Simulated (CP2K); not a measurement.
# CH2FGeN (SMILES [F][GeH]1[CH]=[N]1): GFN0-xTB

Aim: the energy difference between two shapes of CH2FGeN at GFN0-xTB, from 2 runs. 

Program for the calculation: CP2K 2026.2.

## Step 1: The molecule

CH2FGeN has 6 atoms, charge 0, and is taken as a singlet. SMILES: `[F][GeH]1[CH]=[N]1`. The shape comes from a force field and isn't a relaxed structure.

Bond lengths: F1–Ge2 1.821 Å, Ge2–C3 1.790 Å, Ge2–N4 1.682 Å, C3–N4 1.360 Å, Ge2–H5 1.566 Å, C3–H6 1.094 Å. Angles: F1–Ge2–C3 115.7°, F1–Ge2–N4 109.1°, C3–Ge2–N4 46.0°, Ge2–C3–N4 62.8°, Ge2–N4–C3 71.2°, F1–Ge2–H5 119.5°, C3–Ge2–H5 124.5°, N4–Ge2–H5 107.5°, Ge2–C3–H6 143.6°, N4–C3–H6 153.4°.

## Step 2: Energy and forces at GFN0-xTB

Contents of job.inp:

```
&FORCE_EVAL
   METHOD Quickstep
   &DFT
      ! Quickstep
      &QS
         METHOD XTB
         EPS_DEFAULT 1.0E-10
         &XTB
            GFN_TYPE 0
            CHECK_ATOMIC_CHARGES F
         &END XTB
      &END QS
      &POISSON
         PERIODIC NONE
         POISSON_SOLVER ANALYTIC
      &END POISSON
      &SCF
         SCF_GUESS ATOMIC
         EPS_SCF 1.0E-07
         MAX_SCF 150
         ADDED_MOS 4
         &DIAGONALIZATION
            ALGORITHM STANDARD
         &END DIAGONALIZATION
         &MIXING
            METHOD DIRECT_P_MIXING
            ALPHA 0.4
         &END MIXING
         &SMEAR ON
            METHOD FERMI_DIRAC
            ELECTRONIC_TEMPERATURE [K] 300
         &END SMEAR
      &END SCF
      ! extra output
      &PRINT
         &MOMENTS
            PERIODIC F
            REFERENCE COM
            MAX_MOMENT 1
         &END MOMENTS
         &MO ON
            ENERGIES T
            OCCUPATION_NUMBERS T
            NDIGITS 6
            &EACH
               QS_SCF 0
            &END EACH
            ADD_LAST NUMERIC
         &END MO
         &HIRSHFELD OFF
         &END HIRSHFELD
      &END PRINT
   &END DFT
   &SUBSYS
      ! vacuum box
      &CELL
         ABC 14.8 14.5 15.3
         PERIODIC NONE
      &END CELL
      &COORD
         F      8.782750     5.997950     8.331750
         Ge     7.603650     7.131950     7.531050
         C      6.278750     7.737750     8.571650
         N      6.036850     6.610650     7.850550
         H      7.709550     7.391550     5.990050
         H      6.017250     8.502050     9.309950
      &END COORD
   &END SUBSYS
   ! extra output
   &PRINT
      &FORCES ON
      &END FORCES
   &END PRINT
&END FORCE_EVAL
&GLOBAL
   PROJECT job
   RUN_TYPE ENERGY_FORCE
   PRINT_LEVEL MEDIUM
&END GLOBAL
```

On the command line:

```
OMP_NUM_THREADS=1 cp2k.psmp job.inp > job.out
```

Log:

```text
CP2K| version string:                                       CP2K version 2026.2
[...]
 GLOBAL| Method name                                                        CP2K
[...]
 GLOBAL| Run type                                                   ENERGY_FORCE
[...]
                             - Atoms:                                          6
[...]
                             - Spherical basis functions:                     25
[...]
 Number of electrons:                                                         22
[...]
  Fermi energy:                                                -0.35402181626364
[...]
 TB_DIPOLE| Moment [Debye]         -0.18271729       5.38030690       0.68023240
 TB_DIPOLE| Derivative [a.u.]       0.00000000       0.00000000       0.00000000
[...]
 ENERGY| Total FORCE_EVAL ( QS ) energy [hartree]            -11.953952365102809
 FORCES| Atomic forces [hartree/bohr]
 FORCES|   Atom     x               y               z               |f|
 FORCES|      1 -1.09022493E-02  5.84930517E-03 -1.09564929E-02   1.65262866E-02
 FORCES|      2  1.28942606E-01  2.31062733E-02 -5.83640294E-02   1.43410096E-01
 FORCES|      3 -8.25782496E-03 -8.88722394E-03 -8.26922756E-04   1.21596967E-02
 FORCES|      4 -9.64170623E-02  9.16520753E-03  5.62963344E-02   1.12024677E-01
 FORCES|      5  4.13849528E-03 -9.43847347E-03  2.14847898E-02   2.38287246E-02
 FORCES|      6 -1.75039650E-02 -1.97950886E-02 -7.63367913E-03   2.75046793E-02
 FORCES| Sum    -1.38777878E-17 -6.24500451E-17  1.22298005E-16
 FORCES| Total atomic force                                       1.38019575E-16
[...]
```

Wall time 0.22 s (1 thread of Arm Neoverse V2, shared host).

## Step 3: The distorted shape at the same level

Contents of calc.inp:

```
&GLOBAL
 PROJECT calc
 RUN_TYPE ENERGY_FORCE
 PRINT_LEVEL MEDIUM
&END GLOBAL
&FORCE_EVAL
 METHOD Quickstep
 &DFT
  &QS
   METHOD XTB
   EPS_DEFAULT 1.0E-10
   &XTB
    GFN_TYPE 0
    CHECK_ATOMIC_CHARGES F
   &END XTB
  &END QS
  &POISSON
   PERIODIC NONE
   POISSON_SOLVER ANALYTIC
  &END POISSON
  &SCF
   SCF_GUESS ATOMIC
   EPS_SCF 1.0E-07
   MAX_SCF 150
   ADDED_MOS 4
   &DIAGONALIZATION
    ALGORITHM STANDARD
   &END DIAGONALIZATION
   &MIXING
    METHOD DIRECT_P_MIXING
    ALPHA 0.4
   &END MIXING
   &SMEAR ON
    METHOD FERMI_DIRAC
    ELECTRONIC_TEMPERATURE [K] 300
   &END SMEAR
  &END SCF
  &PRINT
   &MOMENTS
    PERIODIC F
    REFERENCE COM
    MAX_MOMENT 1
   &END MOMENTS
   &MO ON
    ENERGIES T
    OCCUPATION_NUMBERS T
    NDIGITS 6
    &EACH
     QS_SCF 0
    &END EACH
    ADD_LAST NUMERIC
   &END MO
   &HIRSHFELD OFF
   &END HIRSHFELD
  &END PRINT
 &END DFT
 &SUBSYS
  &CELL
   ABC 14.8 14.6 15.4
   PERIODIC NONE
  &END CELL
  &COORD
   F      8.777124     6.006142     8.308253
   Ge     7.699613     7.226950     7.508038
   C      6.288700     7.763422     8.567133
   N      6.113704     6.690618     7.837072
   H      7.735834     7.434604     6.014713
   H      6.022876     8.593858     9.385287
  &END COORD
 &END SUBSYS
 &PRINT
  &FORCES ON
  &END FORCES
 &END PRINT
&END FORCE_EVAL
```

On the command line:

```
OMP_NUM_THREADS=1 cp2k.psmp -i calc.inp > calc.out 2>&1
```

Log:

```text
CP2K| version string:                                       CP2K version 2026.2
[...]
 GLOBAL| Method name                                                        CP2K
[...]
 GLOBAL| Run type                                                   ENERGY_FORCE
[...]
                             - Atoms:                                          6
[...]
                             - Spherical basis functions:                     25
[...]
 Number of electrons:                                                         22
[...]
  Fermi energy:                                                -0.34146383280370
[...]
 TB_DIPOLE| Moment [Debye]         -0.56178719       5.32589611       0.68493466
 TB_DIPOLE| Derivative [a.u.]       0.00000000       0.00000000       0.00000000
[...]
 ENERGY| Total FORCE_EVAL ( QS ) energy [hartree]            -11.957570251989100
 FORCES| Atomic forces [hartree/bohr]
 FORCES|   Atom     x               y               z               |f|
 FORCES|      1 -9.17452764E-03  3.46607236E-03 -1.05974702E-02   1.44392517E-02
 FORCES|      2  9.49783871E-02  3.47333938E-02 -1.99489470E-02   1.03078917E-01
 FORCES|      3  8.28929483E-03  2.67482695E-02  2.12331201E-02   3.51429611E-02
 FORCES|      4 -9.26373266E-02 -8.30893143E-03  4.16449182E-02   1.01906878E-01
 FORCES|      5  4.23795067E-03 -9.17244178E-03  4.17397846E-03   1.09323378E-02
 FORCES|      6 -5.69377834E-03 -4.74663624E-02 -3.65055995E-02   6.01509224E-02
 FORCES| Sum    -1.56125113E-17  1.31838984E-16 -9.02056208E-17
 FORCES| Total atomic force                                       1.60506456E-16
[...]
```

Wall time 0.22 s (1 thread of Arm Neoverse V2, shared host).

## Step 4: Results

At GFN0-xTB:

| quantity | value |
| --- | --- |
| first shape: total energy | -11.95395 Eh |
| first shape: dipole moment (from atomic charges alone) | 5.43 D |
| first shape: HOMO energy | -10.70 eV |
| first shape: LUMO energy | -8.74 eV |
| first shape: HOMO–LUMO gap | 1.96 eV |
| first shape: dispersion energy | -3.36 kJ/mol |
| first shape: largest force on an atom | 7.374 eV/Å |
| distorted shape: total energy | -11.95757 Eh |
| distorted shape: dipole moment (from atomic charges alone) | 5.40 D |
| distorted shape: HOMO energy | -10.49 eV |
| distorted shape: LUMO energy | -8.40 eV |
| distorted shape: HOMO–LUMO gap | 2.10 eV |
| distorted shape: dispersion energy | -3.39 kJ/mol |
| distorted shape: largest force on an atom | 5.301 eV/Å |
| energy change with the atoms displaced | -0.098 eV |

What this shows: With the atoms displaced the energy falls by 0.10 eV (9.5 kJ/mol). The first shape isn't relaxed at this level, so the change isn't measured from a minimum. The dipole (first shape) comes from point charges on the atoms alone, without atomic dipoles, so it is partial. The dipole (distorted shape) comes from point charges on the atoms alone, without atomic dipoles, so it is partial.
